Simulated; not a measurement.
# SiBi2: one candidate structure, part 3 of 4

Where does SiBi2 go from the start given, AlB2 type (P6/mmm, No. 191)?

DFT PBE, scalar-relativistic, plane waves, PAW. The steps go on from the part before.

## Step 5: Full relaxation (candidate A)

input.yaml

```yaml
crystal:
  lattice:
    - [5.6508879732, 0.0, 0.0]
    - [-2.8254439866, 4.8938125388, 0.0]
    - [0.0, 0.0, 3.1131246283]
  atoms:
    - { symbol: Si, position: [0.0, 0.0, 0.0] }
    - { symbol: Bi, position: [0.3333333333, 0.6666666667, 0.5] }
    - { symbol: Bi, position: [0.6666666667, 0.3333333333, 0.5] }
basis:
  ecutwfc: 420
kpoints:
  mp_grid: { grid: [12, 12, 14] }
hamiltonian:
  xc: pbe
scf:
  occupations: { method: gaussian, width: 0.1 }
output:
  forces: true
  stress: true
  eigenvalues: true
relax:
  adjacent_minimum: "off"
  f_tol: 0.01
  max_steps: 80
  cell: { stress_tol: 0.05 }
```

On the command line:

```sh
$ dft run input.yaml --threads 1 --pin off --max-ram 2560MiB --backend cpu --events-out ev --progress --plain --runs-dir out
```

Output:

```text
Warning: RAYON_NUM_THREADS=1 ignored (pool sized by the plan → 1); use --threads N
Engine: dft, x86_64-unknown-linux-gnu
Pseudopotentials: kind: paw
Pseudopotential: Si, paw, valence charge 4, recommended cutoff 420 eV (normal), Si.paw
Pseudopotential: Bi, paw, valence charge 15, recommended cutoff 420 eV (normal), Bi.paw
Functional definition: PBE
  parameter kappa = 0.804
  parameter beta = 0.06672455060314922
  exchange = pbe_x(kappa = kappa, mu = beta*pi^2/3)
  correlation = pbe_c(beta = beta)
Crystal: 3 atoms, lattice volume = 86.092 Å³
Basis set: ecut = 420 eV, 1679 PW (Γ), exchange–correlation on 80×80×48 points (8 copies of the dense FFT grid, shifted against one another)
Bands: 21, of which v1, the nominal top of the filled ones, is band 17 counted from 1 (16 counted from 0)
Symmetry: 24 space group operations
Space group: P6/mmm (ITA 191), of the structure as read, at distance tolerance 4.4e-5 Å
k-points: 152 of 2016
Non-local potential: Si, projectors of the file, l = 0: 2, l = 1: 2, l = 2: 2
Non-local potential: Bi, projectors of the file, l = 0: 2, l = 1: 2, l = 2: 2, l = 3: 2
PAW form: soft (Blöchl's): semilocal exchange-correlation on the pseudo side does not see the compensation charge
PAW one-centre angular grid: Si, 110 points (default); XC on 64 Gauss nodes
PAW one-centre angular grid: Bi, 590 points (default); XC on 64 Gauss nodes
Initial density: superposition of atomic densities (neutral atoms: chi_scale 0, normalization atom), corrected by the library's trained network
Initial wavefunctions: pseudopotential atomic-orbital guess
Functional: x = pbe(κ = 0.804, μ = 0.2195149727645171), c = pbe(β = 0.06672455060314922)
SCF iter   1: F=—  HF=-25427.157849 eV  |F-HF|=—  |Δ(HF+E_count)|=         —  Δρ=1.32e-3  dr2=2.11e-3  ethr=1.77e-3  ⟨swp⟩=6.3  Hψ=15979  notcnv=0
preconditioner: auto → Kerker (q_TF=auto, 2.337 Å⁻¹)  [metal: Δε(μ)=0.006 eV  Ē_g=17.753 eV  σ=0.100 eV  W_gap=0.04  n_scr=14 (ndim 8)  ℏωp=23.3 eV  f_vac=0.000  D(μ)=1.64/eV (n_scr^D=6)]
SCF iter   2: F=—  HF=-25427.156826 eV  |F-HF|=—  |Δ(HF+E_count)|=   1.02e-3  Δρ=7.99e-4  dr2=7.95e-4  ethr=6.21e-6  ⟨swp⟩=2.1  Hψ=6740  notcnv=0
SCF iter   3: F=—  HF=-25427.156992 eV  |F-HF|=—  |Δ(HF+E_count)|=   1.66e-4  Δρ=2.78e-4  dr2=6.92e-5  ethr=2.34e-6  ⟨swp⟩=2.0  Hψ=4096  notcnv=0
SCF iter   4: F=—  HF=-25427.156972 eV  |F-HF|=—  |Δ(HF+E_count)|=   1.98e-5  Δρ=1.14e-4  dr2=1.11e-5  ethr=2.03e-7  ⟨swp⟩=2.9  Hψ=6187  notcnv=0
SCF iter   5: F=—  HF=-25427.156971 eV  |F-HF|=—  |Δ(HF+E_count)|=   1.15e-6  Δρ=2.29e-5  dr2=4.43e-7  ethr=3.28e-8  ⟨swp⟩=2.0  Hψ=5690  notcnv=0
SCF iter   6: F=-25427.156971 eV  HF=-25427.156971 eV  |F-HF|=4.98e-8  |Δ(HF+E_count)|=   1.37e-7  Δρ=1.00e-5  dr2=6.37e-8  ethr=2.94e-10  ⟨swp⟩=6.7  Hψ=16061  notcnv=0
SCF 1 converged in 6 iterations: F = -25427.156971 eV  dr2 = 6.37e-8
relax step   1: F+E_penalty+E_count = -25427.15697105 eV  Δ(F+E_penalty+E_count) = +0.000e0 eV  max|allowed force component| = 2.035e-16 eV/Å  Δτ_max = 0.0000 Å  P = -0.593 GPa  Ω = 86.092 Å³  (6 SCF iters, dr2 threshold 1.00e-7 eV, accepted)
Crystal: 3 atoms, lattice volume = 84.530 Å³
Basis set: ecut = 420 eV, 1685 PW (Γ), exchange–correlation on 80×80×48 points (8 copies of the dense FFT grid, shifted against one another)
Initial density: handed on by an earlier stage of this run
Initial wavefunctions: those handed on with the density
iter 1 solved again at ethr=1.50e-5 eV; its pass at ethr=3.10e-3 eV (dr2=5.11e-3 eV) is discarded
SCF iter   1: F=—  HF=-25427.196627 eV  |F-HF|=—  |Δ(HF+E_count)|=         —  Δρ=1.72e-3  dr2=5.50e-3  ethr=1.50e-5  ⟨swp⟩=2.1  Hψ=21923  notcnv=0
preconditioner: auto → Kerker (q_TF=auto, 2.344 Å⁻¹)  [metal: Δε(μ)=0.003 eV  Ē_g=17.753 eV  σ=0.100 eV  W_gap=0.02  n_scr=14 (ndim 8)  ℏωp=23.6 eV  f_vac=0.000  D(μ)=1.45/eV (n_scr^D=6)]
SCF iter   2: F=—  HF=-25427.195702 eV  |F-HF|=—  |Δ(HF+E_count)|=   9.25e-4  Δρ=9.72e-4  dr2=1.53e-3  ethr=1.50e-5  ⟨swp⟩=1.2  Hψ=3231  notcnv=0
SCF iter   3: F=—  HF=-25427.195310 eV  |F-HF|=—  |Δ(HF+E_count)|=   3.91e-4  Δρ=1.95e-4  dr2=4.99e-5  ethr=4.50e-6  ⟨swp⟩=1.5  Hψ=3286  notcnv=0
SCF iter   4: F=—  HF=-25427.195290 eV  |F-HF|=—  |Δ(HF+E_count)|=   2.07e-5  Δρ=4.87e-5  dr2=2.56e-6  ethr=1.47e-7  ⟨swp⟩=3.0  Hψ=5808  notcnv=0
SCF iter   5: F=—  HF=-25427.195290 eV  |F-HF|=—  |Δ(HF+E_count)|=   5.68e-8  Δρ=1.54e-5  dr2=3.20e-7  ethr=8.82e-10  ⟨swp⟩=7.1  Hψ=16597  notcnv=0
SCF iter   6: F=-25427.195290 eV  HF=-25427.195290 eV  |F-HF|=6.29e-10  |Δ(HF+E_count)|=   3.80e-8  Δρ=2.07e-6  dr2=3.13e-9  ethr=8.82e-10  ⟨swp⟩=4.1  Hψ=10128  notcnv=0
SCF 2 converged in 6 iterations: F = -25427.195290 eV  dr2 = 3.13e-9
relax step   2: F+E_penalty+E_count = -25427.19528985 eV  Δ(F+E_penalty+E_count) = -3.832e-2 eV  max|allowed force component| = 3.670e-16 eV/Å  Δτ_max = 0.0000 Å  P = +0.010 GPa  Ω = 84.530 Å³  energy of the carried Pulay correction = +2.866e-4 eV  (6 SCF iters, dr2 threshold 3.00e-7 eV, accepted)
Crystal: 3 atoms, lattice volume = 84.652 Å³
Basis set: ecut = 420 eV, 1667 PW (Γ), exchange–correlation on 80×80×48 points (8 copies of the dense FFT grid, shifted against one another)
iter 1 solved again at ethr=5.48e-7 eV; its pass at ethr=3.10e-3 eV (dr2=1.86e-4 eV) is discarded
SCF iter   1: F=—  HF=-25427.197098 eV  |F-HF|=—  |Δ(HF+E_count)|=         —  Δρ=3.12e-4  dr2=1.62e-4  ethr=5.48e-7  ⟨swp⟩=2.8  Hψ=21089  notcnv=0
preconditioner: auto → Kerker (q_TF=auto, 2.343 Å⁻¹)  [metal: Δε(μ)=0.006 eV  Ē_g=17.772 eV  σ=0.100 eV  W_gap=0.04  n_scr=14 (ndim 8)  ℏωp=23.5 eV  f_vac=0.000  D(μ)=1.44/eV (n_scr^D=6)]
SCF iter   2: F=—  HF=-25427.197072 eV  |F-HF|=—  |Δ(HF+E_count)|=   2.60e-5  Δρ=1.85e-4  dr2=5.15e-5  ethr=4.77e-7  ⟨swp⟩=1.1  Hψ=3209  notcnv=0
SCF iter   3: F=—  HF=-25427.197059 eV  |F-HF|=—  |Δ(HF+E_count)|=   1.34e-5  Δρ=3.06e-5  dr2=1.19e-6  ethr=1.51e-7  ⟨swp⟩=2.0  Hψ=3810  notcnv=0
SCF iter   4: F=-25427.197058 eV  HF=-25427.197058 eV  |F-HF|=1.23e-8  |Δ(HF+E_count)|=   1.16e-7  Δρ=7.16e-6  dr2=5.89e-8  ethr=8.82e-10  ⟨swp⟩=6.8  Hψ=16003  notcnv=0
SCF 3 converged in 4 iterations: F = -25427.197058 eV  dr2 = 5.89e-8
relax step   3: F+E_penalty+E_count = -25427.19705840 eV  Δ(F+E_penalty+E_count) = -1.769e-3 eV  max|allowed force component| = 9.560e-17 eV/Å  Δτ_max = 0.0000 Å  P = -0.058 GPa  Ω = 84.652 Å³  energy of the carried Pulay correction = +2.633e-4 eV  (4 SCF iters, dr2 threshold 3.00e-7 eV, accepted)
Crystal: 3 atoms, lattice volume = 84.549 Å³
iter 1 solved again at ethr=1.05e-8 eV; its pass at ethr=3.10e-3 eV (dr2=3.57e-6 eV) is discarded
SCF iter   1: F=—  HF=-25427.197093 eV  |F-HF|=—  |Δ(HF+E_count)|=         —  Δρ=3.29e-5  dr2=3.83e-6  ethr=1.05e-8  ⟨swp⟩=3.0  Hψ=19263  notcnv=0
preconditioner: auto → Kerker (q_TF=auto, 2.344 Å⁻¹)  [metal: Δε(μ)=0.001 eV  Ē_g=17.775 eV  σ=0.100 eV  W_gap=0.00  n_scr=14 (ndim 8)  ℏωp=23.5 eV  f_vac=0.000  D(μ)=1.44/eV (n_scr^D=6)]
SCF iter   2: F=—  HF=-25427.197094 eV  |F-HF|=—  |Δ(HF+E_count)|=   1.35e-6  Δρ=1.74e-5  dr2=1.02e-6  ethr=1.05e-8  ⟨swp⟩=1.2  Hψ=3226  notcnv=0
SCF iter   3: F=—  HF=-25427.197094 eV  |F-HF|=—  |Δ(HF+E_count)|=   2.04e-7  Δρ=4.27e-6  dr2=3.23e-8  ethr=3.00e-9  ⟨swp⟩=1.8  Hψ=3553  notcnv=0
SCF iter   4: F=-25427.197094 eV  HF=-25427.197094 eV  |F-HF|=6.58e-10  |Δ(HF+E_count)|=   1.98e-9  Δρ=1.25e-6  dr2=2.08e-9  ethr=2.51e-11  ⟨swp⟩=5.1  Hψ=12545  notcnv=0
SCF 4 converged in 4 iterations: F = -25427.197094 eV  dr2 = 2.08e-9
relax step   4: F+E_penalty+E_count = -25427.19709365 eV  Δ(F+E_penalty+E_count) = -3.525e-5 eV  max|allowed force component| = 1.480e-16 eV/Å  Δτ_max = 0.0000 Å  P = +0.007 GPa  Ω = 84.549 Å³  energy of the carried Pulay correction = +2.821e-4 eV  (4 SCF iters, dr2 threshold 8.54e-9 eV, accepted)
Initial wavefunctions: pseudopotential atomic-orbital guess (no wavefunctions were taken with the density)
iter 1 solved again at ethr=1.12e-7 eV; its pass at ethr=3.10e-3 eV (dr2=3.82e-5 eV) is discarded
SCF iter   1: F=—  HF=-25427.196715 eV  |F-HF|=—  |Δ(HF+E_count)|=         —  Δρ=1.37e-4  dr2=5.13e-7  ethr=1.12e-7  ⟨swp⟩=3.3  Hψ=25779  notcnv=0
preconditioner: auto → Kerker (q_TF=auto, 2.344 Å⁻¹)  [metal: Δε(μ)=0.008 eV  Ē_g=17.781 eV  σ=0.100 eV  W_gap=0.04  n_scr=14 (ndim 8)  ℏωp=23.5 eV  f_vac=0.000  D(μ)=1.44/eV (n_scr^D=6)]
SCF iter   2: F=—  HF=-25427.196794 eV  |F-HF|=—  |Δ(HF+E_count)|=   7.93e-5  Δρ=6.95e-5  dr2=1.33e-7  ethr=1.51e-9  ⟨swp⟩=2.3  Hψ=4693  notcnv=0
SCF iter   3: F=—  HF=-25427.196818 eV  |F-HF|=—  |Δ(HF+E_count)|=   2.31e-5  Δρ=1.69e-6  dr2=4.72e-10  ethr=3.91e-10  ⟨swp⟩=2.2  Hψ=5337  notcnv=0
SCF iter   4: F=—  HF=-25427.196818 eV  |F-HF|=—  |Δ(HF+E_count)|=   5.42e-9  Δρ=5.14e-7  dr2=6.25e-11  ethr=1.00e-12  ⟨swp⟩=9.2  Hψ=21056  notcnv=0
SCF iter   5: F=-25427.196818 eV  HF=-25427.196818 eV  |F-HF|=1.46e-11  |Δ(HF+E_count)|=  8.91e-10  Δρ=7.59e-8  dr2=6.51e-12  ethr=1.00e-12  ⟨swp⟩=5.9  Hψ=14782  notcnv=0
SCF 5 converged in 5 iterations: F = -25427.196818 eV  dr2 = 6.51e-12
relax step   5: F+E_penalty+E_count = -25427.19681756 eV  Δ(F+E_penalty+E_count) = +2.761e-4 eV  max|allowed force component| = 1.449e-16 eV/Å  Δτ_max = 0.0000 Å  P = +0.007 GPa  Ω = 84.549 Å³  stress off target by 1.08e-2 GPa  SCF on the basis re-selected at this cell (its energy is not comparable with the rows above)  (5 SCF iters)
basis re-selected at this cell: Δ(F+E_penalty+E_count) = +2.761e-4 eV, ΔP = -0.000 GPa vs the last step (what re-selecting the basis moved, of the pressure what is left beyond the Pulay correction that the steps carried, after the strain that the cell walked since its last selection, with what the two solves' SCF thresholds leave and, on support functions, any second-order correction that the steps lacked; it is no measure of the basis error at this ecutwfc). This SCF's stress stands 1.08e-2 GPa from its target on what of the cell is left free (relax.cell.stress_tol is 5.00e-2 GPa) and its largest allowed force component is 1.45e-16 eV/Å (relax.f_tol is 1.00e-2 eV/Å): within both
SCF converged after 5 iterations
Free energy (F): -25427.196818 eV
Harris-Foulkes:  -25427.196818 eV  (|F-HF|=1.46e-11)
Internal energy: -25427.189600 eV  (E = F + TS)
E sigma→0 (E₀):  -25427.193209 eV
Entropy (-TS):   -0.007218 eV (-2.406 meV/atom)
Fermi energy:    10.213095 eV
--- Per-component energies (eV) ---
  E_band       = -189.930607
  E_kinetic    = 639.795805
  E_local      = -3237.075707  (includes V_loc(G=0)·N_el)
  E_nonlocal   = 1145.775892
  E_hartree    = 1084.012155
  E_xc         = -356.515484
  E_vxc        = -333.418214  (∫ρ·V_xc dr)
  E_paw        = -21837.559785  (= ΣΔE_a)
  E_vpaw       = -573.031886  (= ΣTr[D̂ρ^β])
  E_aug_tail   = -0.000845  (compensation charges beyond the density's cutoff)
  E_ewald      = -2865.621631
  E_smearing   = -0.007218  (= −TS)
  E_closure    = 0.000000  (closes the sum)
  Σ components = -25427.196818   (vs F -25427.196818, Δ=0.00e0)
--- Forces (eV/Å), atoms counted from 1 ---
  atom   1  Si     0.00000000    -0.00000000     0.00000000
  atom   2  Bi     0.00000000     0.00000000    -0.00000000
  atom   3  Bi     0.00000000    -0.00000000     0.00000000
  max |Σ_I F_I| component: 1.11e-16 eV/Å
--- Stress (GPa, compression-positive) ---
        0.005241       0.000000       0.000000
        0.000000       0.005241      -0.000000
        0.000000      -0.000000       0.010791
  P = ⅓ Tr σ = 0.0071 GPa (0.071 kbar)
--- Band table (eV; the first three rows and the last of 152) ---
  k-point 0: bands = ["-13.0546", "-12.9325", "-12.8529", "-12.8529", "-12.7617", "-12.7617", "-12.7440", "-12.7440", "-12.6961", "-12.6961", "-3.2528", "0.1578", "3.1845", "6.4782", "6.4782", "7.4017", "7.4017", "12.8765", "15.3207", "15.3207", "16.0445"]
  k-point 1: bands = ["-13.0381", "-12.9144", "-12.8523", "-12.8523", "-12.7680", "-12.7680", "-12.7435", "-12.7435", "-12.7014", "-12.7014", "-3.1817", "0.2250", "3.2373", "6.5539", "6.5539", "7.4751", "7.4751", "12.0096", "15.2894", "15.2894", "15.4023"]
  k-point 2: bands = ["-12.9919", "-12.8638", "-12.8507", "-12.8507", "-12.7856", "-12.7856", "-12.7421", "-12.7421", "-12.7161", "-12.7161", "-2.9700", "0.4256", "3.3877", "6.7761", "6.7761", "7.6940", "7.6940", "10.4506", "14.0650", "14.5213", "15.1279"]
  k-point 151: bands = ["-12.9195", "-12.8998", "-12.8467", "-12.8467", "-12.8220", "-12.8220", "-12.7931", "-12.6469", "-12.6041", "-12.6041", "0.3593", "0.3593", "4.3367", "5.9083", "5.9083", "5.9950", "10.4388", "10.9054", "10.9054", "11.5226", "11.5226"]
--- Relaxed structure (4 steps of the walk, 4 accepted, 1 SCFs on fresh bases) ---
  F+E_penalty+E_count = -25427.19681756 eV   max|allowed force component| = 1.449e-16 eV/Å   (the final SCF, on the basis selected at the relaxed cell)
  cell:  # Å, volume = 84.5486 Å³
    - [5.538021957186807, -1.1502099482036161e-33, -2.659038629661996e-19]
    - [-2.7690109785934034, 4.796067701639791, 1.3295193148309896e-19]
    - [-1.4648881175494203e-19, -9.052298972240604e-34, 3.1832202475622413]
  atoms:
    - { symbol: Si, position: [-2.168674236333132e-34, -1.3391423485074368e-35, -4.636507688359277e-69] }
    - { symbol: Bi, position: [0.33333333333333337, 0.6666666666666667, 0.49999999999999994] }
    - { symbol: Bi, position: [0.6666666666666667, 0.33333333333333337, 0.49999999999999994] }
```

Run time: 98 s. Hardware: 1 thread of AMD EPYC 7R43 (Zen 3), shared host; peak memory 0.56 GiB.

Step by step:

```csv
step,energy from step 1 (eV/cell),largest force component (eV/Å),pressure (GPa),volume (Å³)
1,0.0000,0.0000,-0.59,86.09
2,-0.0383,0.0000,0.01,84.53
3,-0.0401,0.0000,-0.06,84.65
4,-0.0401,0.0000,0.01,84.55
5,-0.0398,0.0000,0.01,84.55
```

Step 1 is the start. Step 5 repeats the geometry before it on a plane-wave basis chosen anew for that cell, so its energy need not be comparable with the rows above.

|  | before | after | change |
| --- | --- | --- | --- |
| a (Å) | 5.651 | 5.538 | -2.0 % |
| b (Å) | 5.651 | 5.538 | -2.0 % |
| c (Å) | 3.113 | 3.183 | +2.3 % |
| volume (Å³/atom) | 28.70 | 28.18 | -1.8 % |
| shortest distance (Å) | 3.113 | 3.183 | +2.3 % |
| space group (0.01 Å) | P6/mmm | P6/mmm | same |

The run keeps the 24 symmetry operations of the start, so it could not have lowered the symmetry.

## Step 6: Reference for the rattle test (candidate A)

input.yaml

```yaml
crystal:
  lattice:
    - [0.0, 0.0, 3.1832202476]
    - [5.5380219572, 0.0, 0.0]
    - [0.0, 9.5921354033, 0.0]
  atoms:
    - { symbol: Si, position: [0.0, 0.5, 0.5] }
    - { symbol: Si, position: [0.0, 0.0, 0.0] }
    - { symbol: Bi, position: [0.5, 0.0, 0.3333333333] }
    - { symbol: Bi, position: [0.5, 0.5, 0.8333333333] }
    - { symbol: Bi, position: [0.5, 0.5, 0.1666666667] }
    - { symbol: Bi, position: [0.5, 0.0, 0.6666666667] }
basis:
  ecutwfc: 420
kpoints:
  mp_grid: { grid: [8, 4, 4] }
hamiltonian:
  xc: pbe
scf:
  occupations: { method: gaussian, width: 0.1 }
output:
  forces: true
  stress: true
  eigenvalues: true
```

On the command line:

```sh
$ dft run input.yaml --threads 1 --pin off --max-ram 2560MiB --backend cpu --events-out ev --progress --plain --runs-dir out
```

Output (excerpt; [...] marks lines left out):

```text
[...]
SCF converged after 6 iterations
Free energy (F): -50854.422662 eV
[...]
E sigma→0 (E₀):  -50854.416248 eV
Entropy (-TS):   -0.012829 eV (-2.138 meV/atom)
Fermi energy:    10.087356 eV
[...]
--- Forces (eV/Å), atoms counted from 1 ---
  atom   1  Si    -0.00000000     0.00000000    -0.00000000
  atom   2  Si    -0.00000000     0.00000000     0.00000000
  atom   3  Bi     0.00000000    -0.04623112     0.00000000
  atom   4  Bi     0.00000000    -0.04623112     0.00000000
  atom   5  Bi     0.00000000     0.04623112     0.00000000
  atom   6  Bi     0.00000000     0.04623112     0.00000000
[...]
--- Stress (GPa, compression-positive) ---
        1.566783       0.000000      -0.000000
        0.000000      -0.467591       0.000000
       -0.000000       0.000000      -0.526628
  P = ⅓ Tr σ = 0.1909 GPa (1.909 kbar)
--- Band table (eV; the first three rows and the last of 45) ---
[...]
```

Run time: 20 s. Hardware: 1 thread of AMD EPYC 7R43 (Zen 3), shared host; peak memory 0.57 GiB.

The cell is 2 times the relaxed one, so that distortions of longer period can show.

(Continued in part 4 of 4.)
